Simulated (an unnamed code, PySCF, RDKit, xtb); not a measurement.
# CH2AgBrSi: a search for the lowest isomer, part 2 of 2

Only the formula CH2AgBrSi is given. Aim: find the structure of lowest free energy at 298.15 K, then its properties.

xtb, the unnamed code and PySCF; isolated molecules. The steps go on from the part before.

## Step 11: c922b at CCSD(T)/def2-SVP

Input file input.yaml:

```yaml
crystal:
  periodic: [false, false, false]
  atoms:
    - symbol: C
      position_ang: [0.628900, 1.911306, 1.273963]
    - symbol: Ag
      position_ang: [0.989734, 0.848693, -0.628073]
    - symbol: Br
      position_ang: [-2.526487, 1.715922, 0.493572]
    - symbol: Si
      position_ang: [-0.710484, 0.625411, 1.507199]
    - symbol: H
      position_ang: [1.575220, 1.755663, 1.831942]
    - symbol: H
      position_ang: [0.446694, 2.977606, 1.036963]
basis:
  gaussian:
    orbitals: def2-SVP
correlation:
  method: ccsd_t
  frozen_orbitals: {H: 0, Br: 9, Si: 5, C: 1, Ag: 0}
```

Run with:

```sh
$ dft run input.yaml --threads 2 --pin off --max-ram 4350MiB --events-out events.jsonl --progress --plain --runs-dir runs
```

Output, shortened:

```text
Warning: RAYON_NUM_THREADS=2 ignored (pool sized by the plan → 2); use --threads N
Functional definition: HF
  name "HF"
[...]
1053 factors; integrals over basis functions are off by at most 1.2e-3 eV
[...]
mean field -82886.59845878 eV, -3046.0263108057 hartree, gradient 1.6e-6 eV, S^2 0.000000; 0 other end points of the search recorded, 0 dependent functions left out
15 core orbitals not correlated, not the lowest: weight in the atoms' cores, before any rotation towards them, 1.000 or more for the frozen orbitals, at most 0.000 for the correlated occupied ones
reference -82886.59845878 eV, -3046.0263108057 hartree; 23, 23 occupied and 67, 67 virtual orbitals, 1053 factors
second order -21.79547348 eV of doubles, -0.00000000 eV of singles
cycle   1  -21.27101806 eV  change    5.2e-1 eV  update   1.3e-1
[...]
cycle  11  -21.92161260 eV  change    9.2e-6 eV  update   3.3e-5
perturbative correction -0.73912586 eV, -0.0271623744 hartree
Total energy: -82909.25919724 eV, -3046.8590775843 hartree
```

Wall time 20 s (2 threads of Arm Neoverse V1, shared host); peak memory 0.51 GiB.

For c345a the log finds that unrestricted Hartree-Fock orbitals lie lower, a sign to watch the closed-shell reference there.

## Step 12: Free energies and the winner

Energies in kcal/mol from c345a; G adds the thermal terms to the CCSD(T)/def2-SVP + MP2/def2-TZVPP - MP2/def2-SVP energy. The columns left of the relaxed level are at the tight-binding geometries.

```
label                 SMILES     spin  GFN2-xTB  HF/STO-3G  r2SCAN-D4/def2-SVP  BLYP-D3(BJ)/def2-SVP  HF/def2-SVP  MP2/def2-SVP  CCSD(T)/def2-SVP + MP2/def2-TZVPP - MP2/def2-SVP    G  share at equilibrium     T1
c345a         C=[Si](Br)[Ag]  singlet       0.0        0.0                 0.0                   0.0          0.0           0.0                                               0.0  0.0                96.9 %  0.018
c922b  [Br][Si]1[CH2][Ag]1 ‡  singlet       7.6      -26.0                -2.2                   1.5          0.7           0.1                                               2.1  2.0                 3.1 %  0.016
```

‡ marks the bonded skeleton alone, with all bonds drawn single: no Lewis structure was assigned that passes a check against the bond lengths.

Lowest found: c345a, `C=[Si](Br)[Ag]`, a singlet of point group Cs. Bond lengths: C1–Si4 1.729 Å, Ag2–Si4 2.378 Å, Br3–Si4 2.270 Å, C1–H5 1.101 Å, C1–H6 1.101 Å. Angles: C1–Si4–Ag2 127.4°, C1–Si4–Br3 117.7°, Ag2–Si4–Br3 114.9°, Si4–C1–H5 119.6°, Si4–C1–H6 123.0°, H5–C1–H6 117.4°.

```xyz
6

C     0.2613   -0.4814    0.0615
Ag    3.3095    0.9973   -1.4063
Br    0.3397    2.9462    0.2496
Si    1.1934    0.9226   -0.3240
H     0.6463   -1.4788   -0.2027
H    -0.7156   -0.4331    0.5668
```

## Step 13: Density, orbitals and dipole (PBE0/def2-TZVPD)

Input file input.yaml:

```yaml
crystal:
  periodic: [false, false, false]
  atoms:
    - {symbol: C, position_ang: [0.261335, -0.481442, 0.061523]}
    - {symbol: Ag, position_ang: [3.309480, 0.997339, -1.406296]}
    - {symbol: Br, position_ang: [0.339657, 2.946174, 0.249637]}
    - {symbol: Si, position_ang: [1.193419, 0.922588, -0.323994]}
    - {symbol: H, position_ang: [0.646288, -1.478810, -0.202730]}
    - {symbol: H, position_ang: [-0.715587, -0.433071, 0.566764]}
basis:
  gaussian:
    orbitals: def2-TZVPD
hamiltonian:
  xc: {name: PBE0}
output:
  forces: true
  orbitals: {seedname: orbitals}
```

Run with:

```sh
$ dft run input.yaml --threads 2 --pin off --max-ram 4350MiB --events-out events.jsonl --progress --plain --runs-dir runs
```

Output, shortened:

```text
Warning: RAYON_NUM_THREADS=2 ignored (pool sized by the plan → 2); use --threads N
Functional definition: PBE0
  name "PBE0"
[...]
1430 factors; their error is unknown
[...]
mean field -82981.51972507 eV, -3049.5146030020 hartree, gradient 2.8e-5 eV, S^2 0.000000; 0 other end points of the search recorded, 0 dependent functions left out
[...]
reference -82981.51976825 eV, -3049.5146045891 hartree; 38, 38 occupied and 157, 157 virtual orbitals, 1430 factors
Total energy: -82981.51976825 eV, -3049.5146045891 hartree
Atom 0 at     0.261335    -0.481442     0.061523 Å, force     0.029527     0.283942     0.003713 eV/Å
Atom 1 at     3.309480     0.997339    -1.406296 Å, force    -0.122207     0.013985     0.063697 eV/Å
Atom 2 at     0.339657     2.946174     0.249637 Å, force     0.135864    -0.457686    -0.100376 eV/Å
Atom 3 at     1.193419     0.922588    -0.323994 Å, force    -0.335270    -0.263603     0.154901 eV/Å
Atom 4 at     0.646288    -1.478810    -0.202730 Å, force    -0.195251     0.503028     0.133792 eV/Å
Atom 5 at    -0.715587    -0.433071     0.566764 Å, force     0.487337    -0.079666    -0.255727 eV/Å
Dipole moment:     0.905520    -0.096398    -0.471729 e Å
```

It took 9.6 s on 2 threads of Arm Neoverse V1, shared host; peak memory 0.61 GiB.

## Step 14: Frequencies after a tight-binding relaxation (GFN2-xTB)

Input file start.xyz:

```xyz
6
c345a
C      0.261335    -0.481442     0.061523
Ag     3.309480     0.997339    -1.406296
Br     0.339657     2.946174     0.249637
Si     1.193419     0.922588    -0.323994
H      0.646288    -1.478810    -0.202730
H     -0.715587    -0.433071     0.566764
```

Run with:

```sh
$ xtb start.xyz --gfn 2 --ohess tight
```

Output, shortened:

```text
* xtb version 6.7.1
[...]
          :  # basis functions                  36          :
[...]
          :  # electrons                        28          :
[...]
          :  Hamiltonian                  GFN2-xTB          :
[...]
          :  net charge                          0          :
          :  unpaired electrons                  0          :
[...]
   *** convergence criteria satisfied after 17 iterations ***
[...]
   *** GEOMETRY OPTIMIZATION CONVERGED AFTER 9 ITERATIONS ***
[...]
   *** convergence criteria satisfied after 3 iterations ***
[...]
         ::                     SUMMARY                     ::
         :::::::::::::::::::::::::::::::::::::::::::::::::::::
         :: total energy             -12.864303160027 Eh    ::
         :: gradient norm              0.000155741373 Eh/a0 ::
         :: HOMO-LUMO gap              2.497064250370 eV    ::
         ::.................................................::
         :: SCC energy               -12.941149684548 Eh    ::
         :: -> isotropic ES            0.023912842435 Eh    ::
         :: -> anisotropic ES         -0.004483491474 Eh    ::
         :: -> anisotropic XC         -0.047162111708 Eh    ::
         :: -> dispersion             -0.005137415849 Eh    ::
         :: repulsion energy           0.076846524521 Eh    ::
         :: add. restraining           0.000000000000 Eh    ::
         :: total charge               0.000000000000 e     ::
         :::::::::::::::::::::::::::::::::::::::::::::::::::::
[...]
        14        2.0000           -0.3393324              -9.2337 (HOMO)
        15                         -0.2475677              -6.7367 (LUMO)
[...]
     #   Z          covCN         q      C6AA      α(0)
     1   6          2.738    -0.230    34.156     9.569
     2  47          0.938     0.044   259.504    33.373
     3  35          0.814    -0.334   194.161    22.466
     4  14          2.635     0.377   180.647    29.512
     5   1          0.926     0.047     2.360     2.402
     6   1          0.926     0.096     1.820     2.110
[...]
          | TOTAL ENERGY              -12.864303159986 Eh   |
          | TOTAL ENTHALPY            -12.831390797893 Eh   |
          | TOTAL FREE ENERGY         -12.872668239309 Eh   |
          | GRADIENT NORM               0.000156113137 Eh/α |
[...]
```

## Step 15: Electronic excitations (TD-CAM-B3LYP/def2-SVPD)

An in-house driver calls PySCF's response routines at TD-CAM-B3LYP/def2-SVPD; it has no typed input.

Output:

```text
coarse grid: 32080 points
cycle   1  E = -3047.7531433066  dE = -1.162e+01  |g| = 2.047e+00  |ddm| = 1.056e+01
cycle   2  E = -3011.8613215213  dE =  3.589e+01  |g| = 6.315e+00  |ddm| = 6.146e+01
cycle   3  E = -3048.7581262980  dE = -3.690e+01  |g| = 1.010e+00  |ddm| = 6.142e+01
cycle   4  E = -3049.0035369170  dE = -2.454e-01  |g| = 1.283e+00  |ddm| = 4.976e+00
cycle   5  E = -3049.3911783743  dE = -3.876e-01  |g| = 6.293e-01  |ddm| = 1.056e+00
cycle   6  E = -3049.4942937533  dE = -1.031e-01  |g| = 3.879e-01  |ddm| = 7.258e-01
cycle   7  E = -3049.5564243794  dE = -6.213e-02  |g| = 1.179e-01  |ddm| = 7.080e-01
cycle   8  E = -3049.5623722510  dE = -5.948e-03  |g| = 3.450e-02  |ddm| = 3.185e-01
cycle   9  E = -3049.5627971336  dE = -4.249e-04  |g| = 1.390e-02  |ddm| = 7.771e-02
cycle  10  E = -3049.5628529513  dE = -5.582e-05  |g| = 3.526e-03  |ddm| = 2.732e-02
cycle  11  E = -3049.5628648492  dE = -1.190e-05  |g| = 1.060e-03  |ddm| = 1.750e-02
cycle  12  E = -3049.5628656247  dE = -7.756e-07  |g| = 2.625e-04  |ddm| = 3.562e-03
final grid: 61392 points
cycle  13  E = -3049.5628569869  dE = -8.898e-08  |g| = 1.938e-04  |ddm| = 1.462e-03
cycle  14  E = -3049.5628569996  dE = -1.269e-08  |g| = 1.822e-04  |ddm| = 5.204e-04
cycle  15  E = -3049.5628570074  dE = -7.838e-09  |g| = 3.998e-05  |ddm| = 2.423e-04
cycle  16  E = -3049.5628570088  dE = -1.439e-09  |g| = 3.218e-05  |ddm| = 1.257e-04
cycle  17  E = -3049.5628570095  dE = -6.412e-10  |g| = 6.287e-06  |ddm| = 9.925e-05
converged SCF energy = -3049.5628570095

Static polarisability (au): isotropic 101.480, principal 69.952 107.842 126.646

Singlet excitations
state   eV       nm        f      main configurations
  1   2.7103    457.5   0.00039   H->L 0.97
  2   3.6602    338.7   0.18941   H-1->L 0.88
  3   4.3352    286.0   0.18227   H->L+1 0.92
  4   4.3599    284.4   0.00055   H->L+2 0.89
  5   4.8641    254.9   0.04215   H-1->L+1 0.90
  6   5.2687    235.3   0.00482   H-2->L 0.79
  7   5.3479    231.8   0.01016   H-3->L 0.49, H->L+3 0.27
  8   5.4159    228.9   0.00376   H-6->L 0.85, H->L+3 0.10

Triplet excitations (Tamm-Dancoff, eV): 2.4399 2.5078 2.7899
```

The roots found:

```csv
excited state,energy (eV),strength
1,2.710,0.0004
2,3.660,0.1894
3,4.335,0.1823
4,4.360,0.0006
5,4.864,0.0421
6,5.269,0.0048
7,5.348,0.0102
8,5.416,0.0038
```

## Step 16: The cation at the same geometry (PBE0/def2-TZVPD)

input.yaml: that of step 13 with these lines changed.

```diff
@@ -1 +1,3 @@
+basis:
+  gaussian: {orbitals: def2-TZVPD}
 crystal:
@@ -9,9 +11,4 @@
     - {symbol: H, position_ang: [-0.715587, -0.433071, 0.566764]}
-basis:
-  gaussian:
-    orbitals: def2-TZVPD
-hamiltonian:
-  xc: {name: PBE0}
-output:
-  forces: true
-  orbitals: {seedname: orbitals}
+magnetization: {spin_polarized: true, initial_magnetization: 1}
+hamiltonian: {xc: {name: PBE0}}
+total_charge: 1
```

Run with:

```sh
$ dft run input.yaml --threads 2 --pin off --max-ram 4350MiB --events-out events.jsonl --progress --plain --runs-dir runs
```

Output:

```text
Warning: RAYON_NUM_THREADS=2 ignored (pool sized by the plan → 2); use --threads N
[... 2 set-up lines as earlier in the session ...]
  parameter a = 0.25
  parameter kappa = 0.804
  parameter beta = 0.06672455060314922
  exchange = (1 - a)*pbe_x(kappa = kappa, mu = beta*pi^2/3) + a*exact_x
  correlation = pbe_c(beta = beta)
1430 factors; their error is unknown
mean field evaluation 1: about -82954.1457 eV, gradient 6.3e1 eV
mean field evaluation 2: about -82883.2031 eV, gradient 1.1e2 eV
mean field evaluation 4: about -82968.1998 eV, gradient 2.9e1 eV
mean field evaluation 8: about -82973.5111 eV, gradient 7.4e-1 eV
mean field evaluation 16: about -82973.8523 eV, gradient 2.9e-3 eV
mean field -82973.85231546 eV, -3049.2328308959 hartree, gradient 4.7e-5 eV, S^2 0.754743; 2 other end points of the search recorded, 0 dependent functions left out
reference -82973.85235338 eV, -3049.2328322896 hartree; 38, 37 occupied and 157, 158 virtual orbitals, 1430 factors
Total energy: -82973.85235338 eV, -3049.2328322896 hartree
```

It took 15 s on 2 threads of Arm Neoverse V1, shared host; peak memory 0.82 GiB.

Difference from the parent: 7.67 eV.

## Step 17: The anion at the same geometry (PBE0/def2-TZVPD)

input.yaml: that of step 16 with these lines changed.

```diff
@@ -1,3 +1 @@
-basis:
-  gaussian: {orbitals: def2-TZVPD}
 crystal:
@@ -11,4 +9,7 @@
     - {symbol: H, position_ang: [-0.715587, -0.433071, 0.566764]}
+basis:
+  gaussian: {orbitals: def2-TZVPD}
 magnetization: {spin_polarized: true, initial_magnetization: 1}
-hamiltonian: {xc: {name: PBE0}}
-total_charge: 1
+total_charge: -1
+hamiltonian: {xc: pbe0}
+scf: {lower_state_search: "off"}
```

Run with:

```sh
$ dft run input.yaml --threads 2 --pin off --max-ram 4350MiB --events-out events.jsonl --progress --plain --runs-dir runs
```

Output, shortened:

```text
Warning: RAYON_NUM_THREADS=2 ignored (pool sized by the plan → 2); use --threads N
[... 2 set-up lines as earlier in the session ...]
[...]
1430 factors; their error is unknown
[...]
mean field -82982.79014025 eV, -3049.5612898987 hartree, gradient 8.4e-6 eV, S^2 0.755303; 0 other end points of the search recorded, 0 dependent functions left out
reference -82982.79018179 eV, -3049.5612914254 hartree; 39, 38 occupied and 156, 157 virtual orbitals, 1430 factors
Total energy: -82982.79018179 eV, -3049.5612914254 hartree
Checks for a lower state left out: stability, starts, cluster_reference, orbital_swaps, neighbouring_geometries, increment
```

It took 9.3 s on 2 threads of Arm Neoverse V1, shared host; peak memory 0.71 GiB.

Parent less the species with the added electron: 1.27 eV.

## Step 18: The triplet at the same geometry (PBE0/def2-TZVPD)

input.yaml: that of step 17 with these lines changed.

```diff
@@ -10,6 +10,8 @@
 basis:
-  gaussian: {orbitals: def2-TZVPD}
-magnetization: {spin_polarized: true, initial_magnetization: 1}
-total_charge: -1
-hamiltonian: {xc: pbe0}
-scf: {lower_state_search: "off"}
+  gaussian:
+    orbitals: def2-TZVPD
+magnetization:
+  spin_polarized: true
+  initial_magnetization: 2
+hamiltonian:
+  xc: pbe0
```

Run with:

```sh
$ dft run input.yaml --threads 2 --pin off --max-ram 4350MiB --events-out events.jsonl --progress --plain --runs-dir runs
```

Output, shortened:

```text
Warning: RAYON_NUM_THREADS=2 ignored (pool sized by the plan → 2); use --threads N
[... 7 set-up lines as earlier in the session ...]
1430 factors; their error is unknown
mean field evaluation 1: about -82966.7896 eV, gradient 4.7e1 eV
mean field evaluation 2: about -82936.5769 eV, gradient 7.7e1 eV
mean field evaluation 4: about -82974.8067 eV, gradient 2.7e1 eV
mean field evaluation 8: about -82978.8852 eV, gradient 5.2e-1 eV
mean field evaluation 16: about -82979.2247 eV, gradient 2.3e-3 eV
mean field evaluation 32: about -82979.2654 eV, gradient 2.8e-5 eV
mean field evaluation 64: about -82979.0840 eV, gradient 3.4e0 eV
mean field -82979.26565416 eV, -3049.4317674242 hartree, gradient 3.3e-6 eV, S^2 2.021831; 10 other end points of the search recorded, 0 dependent functions left out
reference -82979.26569851 eV, -3049.4317690540 hartree; 39, 37 occupied and 156, 158 virtual orbitals, 1430 factors
Total energy: -82979.26569851 eV, -3049.4317690540 hartree
```

It took 69 s on 2 threads of Arm Neoverse V1, shared host; peak memory 0.88 GiB.

It lies 2.25 eV above the singlet.

## Step 19: Outcome

What follows sums up all 2 parts.

```
                                                       quantity                                                                     value
                                         lowest structure found                                               C=[Si](Br)[Ag], singlet, Cs
                                                  next finalist                  [Br][Si]1[CH2][Ag]1 ‡, singlet, 2.0 kcal/mol higher in G
                      share at equilibrium, among the finalists                                                                    96.9 %
                                                         funnel  42 starts, 26 minima at GFN2-xTB, 17 screening runs, 3 relaxed, 2 ranked
harmonic wavenumbers, lowest and highest (BLYP-D3(BJ)/def2-SVP)                                                          76 and 3163 cm⁻¹
                            rotational constants, same geometry                                             0.1146, 0.02359, 0.01956 cm⁻¹
                                dipole moment (PBE0/def2-TZVPD)                                                                    4.93 D
                                  HOMO energy (PBE0/def2-TZVPD)                                                                  -6.05 eV
                                  LUMO energy (PBE0/def2-TZVPD)                                                                  -2.76 eV
                                HOMO–LUMO gap (PBE0/def2-TZVPD)                                                                   3.30 eV
                     lowest excitation (TD-CAM-B3LYP/def2-SVPD)                                                       2.71 eV (f = 0.000)
                   strongest of the states computed, same level                                                       3.66 eV (f = 0.189)
            lowest triplet excitation, same level, Tamm-Dancoff                                                                   2.44 eV
                                     vertical ionisation energy                                                                   7.67 eV
                                     vertical electron affinity                                                                   1.27 eV
                                  vertical triplet less singlet                                                                  +2.25 eV
```

The search ends on `C=[Si](Br)[Ag]`. The margin, 2.0 kcal/mol, is modest. GFN2-xTB, BLYP-D3(BJ)/def2-SVP, HF/def2-SVP and MP2/def2-SVP already put its bonding pattern lowest among the structures in one piece; HF/STO-3G favours the triplet C=[Si](Br)[Ag] (c513b, not a finalist); r2SCAN-D4/def2-SVP favours the singlet [Br][Si]1[CH2][Ag]1 ‡. Spin-orbit coupling, which matters for elements this heavy, is left out. One minimum inside the window was never screened. Lowest found is not proven lowest: the search is finite, and each finalist counts with one conformer. Patterns outside the rules of the enumeration were met only by chance.

‡ marks the bonded skeleton alone, with all bonds drawn single: no Lewis structure was assigned that passes a check against the bond lengths.
